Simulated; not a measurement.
# RuRh: the cost of one run

Program: an electronic-structure code. Level of theory: DFT PBEsol, scalar-relativistic, plane waves, PAW. These are calculated values, not measurements.

1 further run of the same task is left out (it didn't finish).

## Step 1: The starting structure

It takes space group P-6m2 (No. 187, hexagonal). The conventional cell has a = 2.709 Å, b = 2.709 Å, c = 4.298 Å, α = 90.00°, β = 90.00°, γ = 120.00°. Ru (site symmetry -6m2) has 6 Rh at 2.66 Å and 6 Ru at 2.71 Å as nearest neighbours. Rh (site symmetry -6m2) has 6 Ru at 2.66 Å and 6 Rh at 2.71 Å as nearest neighbours.

Coordinates:

```xyz
2
Lattice="2.7094 0.0000 0.0000 -1.3547 2.3464 0.0000 0.0000 0.0000 4.2984" Properties=species:S:1:pos:R:3 pbc="T T T"
Ru    0.0000    0.0000    2.1492
Rh    1.3547    0.7821    0.0000
```

The structure comes from the Materials Project (structure only).

## Step 2: A change within the space group

The change: strain xx, yy, zz, yz, xz, xy = +1.4, +1.4, +10.4, +0.0, +0.0, +0.0 %.

input.yaml

```yaml
crystal:
  lattice:
    - [2.7463443478, 0.0, 0.0]
    - [-1.373172174, 2.3784039728, 0.0]
    - [0.0, 0.0, 4.7438079862]
  atoms:
    - { symbol: Ru, position: [0.0, 0.0, 0.5] }
    - { symbol: Rh, position: [0.66666667, 0.33333333, 0.0] }
basis:
  ecutwfc: 420
kpoints:
  mp_grid: { grid: [18, 18, 10] }
hamiltonian:
  xc: pbesol
scf:
  occupations: { method: gaussian, width: 0.1 }
output:
  forces: true
  stress: true
  eigenvalues: true
  write_density: true
  write_potential: true
  elf: true
  volumetric_format: npy
```

The run is started by

```bash
dft run input.yaml --threads 1 --pin off --max-ram 1331MiB --backend cpu --events-out ev --progress --plain --runs-dir out
```

**Question.** How long does this run take on 1 thread of an x86-64 CPU, shared host, and how much memory does it need?

About 30 s, with a peak of 0.44 GiB.
